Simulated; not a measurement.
# W: one candidate structure, part 2 of 2

Where does W go from the start given, simple hexagonal type (P6/mmm, No. 191)?

DFT PBE, scalar-relativistic, plane waves, PAW. The steps go on from the part before.

## (4) Full relaxation (candidate A)

input.yaml

```yaml
crystal:
  lattice:
    - [2.7880642898, 0.0, 0.0]
    - [-1.3940321449, 2.4145345023, 0.0]
    - [0.0, 0.0, 2.586533211]
  atoms:
    - { symbol: W, position: [0.0, 0.0, 0.0] }
basis:
  ecutwfc: 420
kpoints:
  mp_grid: { grid: [24, 24, 22] }
hamiltonian:
  xc: pbe
scf:
  occupations: { method: gaussian, width: 0.1 }
output:
  forces: true
  stress: true
  eigenvalues: true
relax:
  adjacent_minimum: "off"
  f_tol: 0.01
  max_steps: 80
  cell: { stress_tol: 0.05 }
```

Standard output:

```text
Warning: RAYON_NUM_THREADS=1 ignored (pool sized by the plan → 1); use --threads N
Engine: dft, x86_64-unknown-linux-gnu
Pseudopotentials: kind: paw
Pseudopotential: W, paw, valence charge 14, recommended cutoff 420 eV (normal), W.paw
Functional definition: PBE
  parameter kappa = 0.804
  parameter beta = 0.06672455060314922
  exchange = pbe_x(kappa = kappa, mu = beta*pi^2/3)
  correlation = pbe_c(beta = beta)
Crystal: 1 atoms, lattice volume = 17.412 Å³
Basis set: ecut = 420 eV, 333 PW (Γ), exchange–correlation on 40×40×36 points (8 copies of the dense FFT grid, shifted against one another)
Bands: 11, of which v1, the nominal top of the filled ones, is band 7 counted from 1 (6 counted from 0)
Symmetry: 24 space group operations
Space group: P6/mmm (ITA 191), of the structure as read, at distance tolerance 2.6e-5 Å
k-points: 732 of 12672
Non-local potential: W, projectors of the file, l = 0: 3, l = 1: 2, l = 2: 2, l = 3: 1
PAW form: soft (Blöchl's): semilocal exchange-correlation on the pseudo side does not see the compensation charge
PAW one-centre angular grid: W, 590 points (default); XC on 64 Gauss nodes
Initial density: superposition of atomic densities (neutral atoms: chi_scale 0, normalization atom), corrected by the library's trained network
Initial wavefunctions: pseudopotential atomic-orbital guess
Functional: x = pbe(κ = 0.804, μ = 0.2195149727645171), c = pbe(β = 0.06672455060314922)
SCF iter   1: F=—  HF=-10383.662178 eV  |F-HF|=—  |Δ(HF+E_count)|=         —  Δρ=3.35e-3  dr2=9.29e-4  ethr=1.77e-3  ⟨swp⟩=5.0  Hψ=42934  notcnv=0
preconditioner: auto → none  [metal: Δε(μ)=0.002 eV  Ē_g=8.045 eV  σ=0.100 eV  W_gap=0.01  n_scr=8 (ndim 8)  ℏωp=21.8 eV  f_vac=0.000  D(μ)=0.65/eV (n_scr^D=8)  sad-step TF]
SCF iter   2: F=—  HF=-10383.662032 eV  |F-HF|=—  |Δ(HF+E_count)|=   1.46e-4  Δρ=2.02e-3  dr2=3.12e-4  ethr=6.63e-6  ⟨swp⟩=2.1  Hψ=15933  notcnv=0
SCF iter   3: F=—  HF=-10383.662054 eV  |F-HF|=—  |Δ(HF+E_count)|=   2.26e-5  Δρ=2.94e-4  dr2=1.38e-5  ethr=2.23e-6  ⟨swp⟩=1.2  Hψ=8478  notcnv=0
SCF iter   4: F=—  HF=-10383.662042 eV  |F-HF|=—  |Δ(HF+E_count)|=   1.26e-5  Δρ=9.26e-5  dr2=5.51e-7  ethr=9.89e-8  ⟨swp⟩=3.0  Hψ=12981  notcnv=0
iter 5 did not close the SCF: its close was put off for the readings that it lacked (scf_convergence_deferred on its scf_iter line)
SCF iter   5: F=-10383.662042 eV  HF=-10383.662042 eV  |F-HF|=4.25e-8  |Δ(HF+E_count)|=   4.22e-8  Δρ=2.18e-5  dr2=5.43e-8  ethr=3.94e-9  ⟨swp⟩=2.0  Hψ=12483  notcnv=0
SCF iter   6: F=-10383.662042 eV  HF=-10383.662042 eV  |F-HF|=4.26e-9  |Δ(HF+E_count)|=   2.11e-8  Δρ=6.81e-6  dr2=5.24e-9  ethr=3.88e-10  ⟨swp⟩=2.0  Hψ=26687  notcnv=0
SCF 1 converged in 6 iterations: F = -10383.662042 eV  dr2 = 5.24e-9
relax step   1: F+E_penalty+E_count = -10383.66204190 eV  Δ(F+E_penalty+E_count) = +0.000e0 eV  max|allowed force component| = 0.000e0 eV/Å  Δτ_max = 0.0000 Å  P = +0.843 GPa  Ω = 17.412 Å³  (6 SCF iters, dr2 threshold 1.00e-7 eV, accepted)
Crystal: 1 atoms, lattice volume = 17.562 Å³
Initial density: handed on by an earlier stage of this run
Initial wavefunctions: those handed on with the density
iter 1 solved again at ethr=1.69e-6 eV; its pass at ethr=3.10e-3 eV (dr2=2.36e-4 eV) is discarded
SCF iter   1: F=—  HF=-10383.662201 eV  |F-HF|=—  |Δ(HF+E_count)|=         —  Δρ=1.33e-3  dr2=3.15e-4  ethr=1.69e-6  ⟨swp⟩=1.8  Hψ=55249  notcnv=0
preconditioner: auto → none  [metal: Δε(μ)=0.012 eV  Ē_g=7.964 eV  σ=0.100 eV  W_gap=0.07  n_scr=8 (ndim 8)  ℏωp=21.7 eV  f_vac=0.000  D(μ)=0.64/eV (n_scr^D=2)]
SCF iter   2: F=—  HF=-10383.662083 eV  |F-HF|=—  |Δ(HF+E_count)|=   1.18e-4  Δρ=3.65e-4  dr2=1.25e-5  ethr=1.69e-6  ⟨swp⟩=2.6  Hψ=12559  notcnv=0
SCF iter   3: F=—  HF=-10383.662074 eV  |F-HF|=—  |Δ(HF+E_count)|=   8.54e-6  Δρ=1.06e-4  dr2=4.18e-7  ethr=8.90e-8  ⟨swp⟩=2.5  Hψ=11598  notcnv=0
SCF iter   4: F=-10383.662074 eV  HF=-10383.662074 eV  |F-HF|=1.35e-10  |Δ(HF+E_count)|=   3.20e-7  Δρ=3.55e-6  dr2=1.15e-9  ethr=7.14e-10  ⟨swp⟩=5.2  Hψ=37368  notcnv=0
SCF 2 converged in 4 iterations: F = -10383.662074 eV  dr2 = 1.15e-9
relax step   2: F+E_penalty+E_count = -10383.66207432 eV  Δ(F+E_penalty+E_count) = -3.242e-5 eV  max|allowed force component| = 0.000e0 eV/Å  Δτ_max = 0.0000 Å  P = -1.160 GPa  Ω = 17.562 Å³  energy of the carried Pulay correction = -6.233e-5 eV  (4 SCF iters, dr2 threshold 1.00e-7 eV, accepted)
Crystal: 1 atoms, lattice volume = 17.469 Å³
iter 1 solved again at ethr=1.22e-7 eV; its pass at ethr=3.10e-3 eV (dr2=1.71e-5 eV) is discarded
SCF iter   1: F=—  HF=-10383.662573 eV  |F-HF|=—  |Δ(HF+E_count)|=         —  Δρ=4.30e-4  dr2=2.99e-5  ethr=1.22e-7  ⟨swp⟩=2.4  Hψ=55349  notcnv=0
preconditioner: auto → none  [metal: Δε(μ)=0.004 eV  Ē_g=8.010 eV  σ=0.100 eV  W_gap=0.02  n_scr=8 (ndim 8)  ℏωp=21.8 eV  f_vac=0.000  D(μ)=0.64/eV (n_scr^D=2)]
SCF iter   2: F=—  HF=-10383.662556 eV  |F-HF|=—  |Δ(HF+E_count)|=   1.71e-5  Δρ=1.32e-4  dr2=1.38e-6  ethr=1.22e-7  ⟨swp⟩=2.9  Hψ=12629  notcnv=0
SCF iter   3: F=-10383.662556 eV  HF=-10383.662556 eV  |F-HF|=5.17e-8  |Δ(HF+E_count)|=   3.97e-8  Δρ=3.99e-5  dr2=6.67e-8  ethr=7.14e-10  ⟨swp⟩=6.0  Hψ=39104  notcnv=0
SCF 3 converged in 3 iterations: F = -10383.662556 eV  dr2 = 6.67e-8
relax step   3: F+E_penalty+E_count = -10383.66255575 eV  Δ(F+E_penalty+E_count) = -4.814e-4 eV  max|allowed force component| = 0.000e0 eV/Å  Δτ_max = 0.0000 Å  P = +0.090 GPa  Ω = 17.469 Å³  energy of the carried Pulay correction = -2.509e-5 eV  (3 SCF iters, dr2 threshold 1.00e-7 eV, accepted)
Crystal: 1 atoms, lattice volume = 17.477 Å³
iter 1 solved again at ethr=7.90e-9 eV; its pass at ethr=3.10e-3 eV (dr2=1.11e-6 eV) is discarded
SCF iter   1: F=—  HF=-10383.662565 eV  |F-HF|=—  |Δ(HF+E_count)|=         —  Δρ=1.16e-4  dr2=2.02e-6  ethr=7.90e-9  ⟨swp⟩=2.0  Hψ=52942  notcnv=0
preconditioner: auto → none  [metal: Δε(μ)=0.004 eV  Ē_g=8.007 eV  σ=0.100 eV  W_gap=0.02  n_scr=8 (ndim 8)  ℏωp=21.8 eV  f_vac=0.000  D(μ)=0.64/eV (n_scr^D=2)]
SCF iter   2: F=—  HF=-10383.662557 eV  |F-HF|=—  |Δ(HF+E_count)|=   7.22e-6  Δρ=4.00e-5  dr2=1.05e-7  ethr=7.90e-9  ⟨swp⟩=2.4  Hψ=11487  notcnv=0
SCF iter   3: F=-10383.662557 eV  HF=-10383.662557 eV  |F-HF|=4.05e-9  |Δ(HF+E_count)|=   4.51e-9  Δρ=1.20e-5  dr2=5.49e-9  ethr=4.38e-10  ⟨swp⟩=4.0  Hψ=23925  notcnv=0
SCF 4 converged in 3 iterations: F = -10383.662557 eV  dr2 = 5.49e-9
relax step   4: F+E_penalty+E_count = -10383.66255732 eV  Δ(F+E_penalty+E_count) = -1.574e-6 eV  max|allowed force component| = 0.000e0 eV/Å  Δτ_max = 0.0000 Å  P = -0.022 GPa  Ω = 17.477 Å³  energy of the carried Pulay correction = -2.769e-5 eV  (3 SCF iters, dr2 threshold 6.14e-8 eV, accepted)
Initial wavefunctions: pseudopotential atomic-orbital guess (no wavefunctions were taken with the density)
iter 1 solved again at ethr=2.24e-8 eV; its pass at ethr=3.10e-3 eV (dr2=3.14e-6 eV) is discarded
SCF iter   1: F=—  HF=-10383.662591 eV  |F-HF|=—  |Δ(HF+E_count)|=         —  Δρ=1.77e-5  dr2=9.39e-9  ethr=2.24e-8  ⟨swp⟩=3.2  Hψ=67250  notcnv=0
preconditioner: auto → none  [metal: Δε(μ)=0.003 eV  Ē_g=8.007 eV  σ=0.100 eV  W_gap=0.02  n_scr=8 (ndim 8)  ℏωp=21.8 eV  f_vac=0.000  D(μ)=0.64/eV (n_scr^D=2)]
SCF iter   2: F=—  HF=-10383.662584 eV  |F-HF|=—  |Δ(HF+E_count)|=   7.01e-6  Δρ=8.77e-6  dr2=2.23e-9  ethr=6.70e-11  ⟨swp⟩=2.3  Hψ=11951  notcnv=0
SCF iter   3: F=—  HF=-10383.662584 eV  |F-HF|=—  |Δ(HF+E_count)|=   1.81e-9  Δρ=4.58e-7  dr2=1.37e-11  ethr=1.60e-11  ⟨swp⟩=2.5  Hψ=12086  notcnv=0
SCF iter   4: F=-10383.662584 eV  HF=-10383.662584 eV  |F-HF|=7.28e-12  |Δ(HF+E_count)|=  3.64e-12  Δρ=1.18e-7  dr2=6.48e-13  ethr=1.00e-12  ⟨swp⟩=5.4  Hψ=29917  notcnv=0
SCF 5 converged in 4 iterations: F = -10383.662584 eV  dr2 = 6.48e-13
relax step   5: F+E_penalty+E_count = -10383.66258420 eV  Δ(F+E_penalty+E_count) = -2.688e-5 eV  max|allowed force component| = 0.000e0 eV/Å  Δτ_max = 0.0000 Å  P = -0.023 GPa  Ω = 17.477 Å³  stress off target by 4.72e-2 GPa  SCF on the basis re-selected at this cell (its energy is not comparable with the rows above)  (4 SCF iters)
basis re-selected at this cell: Δ(F+E_penalty+E_count) = -2.688e-5 eV, ΔP = -0.001 GPa vs the last step (what re-selecting the basis moved, of the pressure what is left beyond the Pulay correction that the steps carried, after the strain that the cell walked since its last selection, with what the two solves' SCF thresholds leave and, on support functions, any second-order correction that the steps lacked; it is no measure of the basis error at this ecutwfc). This SCF's stress stands 4.72e-2 GPa from its target on what of the cell is left free (relax.cell.stress_tol is 5.00e-2 GPa) and its largest allowed force component is 0.00e0 eV/Å (relax.f_tol is 1.00e-2 eV/Å): within both
SCF converged after 4 iterations
Free energy (F): -10383.662584 eV
Harris-Foulkes:  -10383.662584 eV  (|F-HF|=7.28e-12)
Internal energy: -10383.659373 eV  (E = F + TS)
E sigma→0 (E₀):  -10383.660979 eV
Entropy (-TS):   -0.003211 eV (-3.211 meV/atom)
Fermi energy:    20.170130 eV
--- Per-component energies (eV) ---
  E_band       = -112.406471
  E_kinetic    = 448.900471
  E_local      = -700.171825  (includes V_loc(G=0)·N_el)
  E_nonlocal   = 2.220034
  E_hartree    = 249.667478
  E_xc         = -265.894072
  E_vxc        = -237.458969  (∫ρ·V_xc dr)
  E_paw        = -8562.783796  (= ΣΔE_a)
  E_vpaw       = -125.231073  (= ΣTr[D̂ρ^β])
  E_aug_tail   = -0.000057  (compensation charges beyond the density's cutoff)
  E_ewald      = -1555.597606
  E_smearing   = -0.003211  (= −TS)
  E_closure    = 0.000000  (closes the sum)
  Σ components = -10383.662584   (vs F -10383.662584, Δ=0.00e0)
--- Forces (eV/Å), atoms counted from 1 ---
  atom   1  W      0.00000000     0.00000000     0.00000000
  max |Σ_I F_I| component: 2.05e-33 eV/Å
--- Stress (GPa, compression-positive) ---
       -0.047157       0.000000       0.000000
        0.000000      -0.047157       0.000000
        0.000000       0.000000       0.026209
  P = ⅓ Tr σ = -0.0227 GPa (-0.227 kbar)
--- Band table (eV; the first three rows and the last of 732) ---
  k-point 0: bands = ["-53.8089", "-17.4819", "-17.4819", "-17.4583", "11.2507", "15.6915", "19.3922", "19.3922", "25.1020", "25.1020", "32.7133"]
  k-point 1: bands = ["-53.8065", "-17.4902", "-17.4793", "-17.4793", "11.3206", "15.7681", "19.4090", "19.4090", "24.9897", "24.9897", "32.7530"]
  k-point 2: bands = ["-53.7998", "-17.5825", "-17.4716", "-17.4716", "11.5230", "15.9965", "19.4585", "19.4585", "24.6762", "24.6762", "32.8713"]
  k-point 731: bands = ["-53.5880", "-18.6812", "-18.0854", "-18.0854", "16.2452", "16.2452", "19.9978", "19.9978", "26.0587", "29.4045", "34.4817"]
--- Relaxed structure (4 steps of the walk, 4 accepted, 1 SCFs on fresh bases) ---
  F+E_penalty+E_count = -10383.66258420 eV   max|allowed force component| = 0.000e0 eV/Å   (the final SCF, on the basis selected at the relaxed cell)
  cell:  # Å, volume = 17.4766 Å³
    - [2.787351073503501, 0.0, 0.0]
    - [-1.3936755367517506, 2.413916838919858, 0.0]
    - [0.0, 0.0, 2.5974255955738395]
  atoms:
    - { symbol: W, position: [0.0, 0.0, 0.0] }
```

It took 66 s on 1 thread of an x86-64 CPU, shared host; peak memory 0.59 GiB.

The steps of the relaxation:

| step | energy from step 1 (eV/cell) | largest force component (eV/Å) | pressure (GPa) | volume (Å³) |
| --- | --- | --- | --- | --- |
| 1 | 0.0000 | 0.0000 | 0.84 | 17.41 |
| 2 | 0.0000 | 0.0000 | -1.16 | 17.56 |
| 3 | -0.0005 | 0.0000 | 0.09 | 17.47 |
| 4 | -0.0005 | 0.0000 | -0.02 | 17.48 |
| 5 | -0.0005 | 0.0000 | -0.02 | 17.48 |

Step 1 is the start. Step 5 repeats the geometry before it on a plane-wave basis chosen anew for that cell, so its energy need not be comparable with the rows above.

|  | before | after | change |
| --- | --- | --- | --- |
| a (Å) | 2.788 | 2.787 | 0.0 % |
| b (Å) | 2.788 | 2.787 | 0.0 % |
| c (Å) | 2.587 | 2.597 | +0.4 % |
| volume (Å³/atom) | 17.41 | 17.48 | +0.4 % |
| shortest distance (Å) | 2.587 | 2.597 | +0.4 % |
| space group (0.01 Å) | P6/mmm | P6/mmm | same |

The run keeps the 24 symmetry operations of the start, so it could not have lowered the symmetry.

## (5) Ranking

What follows sums up all 2 parts.

Rows marked E are candidates relaxed earlier by the same steps.

| candidate | start | space group at the end | atoms | volume (Å³/atom) | energy above the lowest (meV/atom) | gap on the mesh (eV) |
| --- | --- | --- | --- | --- | --- | --- |
| E1 | lonsdaleite type (P6_3/mmc, No. 194) | P6_3/mmc | 4 | 17.03 | 0.0 | 0.00 |
| A | simple hexagonal type (P6/mmm, No. 191) | P6/mmm | 1 | 17.48 | 235.6 | 0.00 |

What this shows: E1 (P6_3/mmc) is lowest, 236 meV/atom under A. The ranking holds among these candidates alone. The runs treat W without spin-orbit coupling.
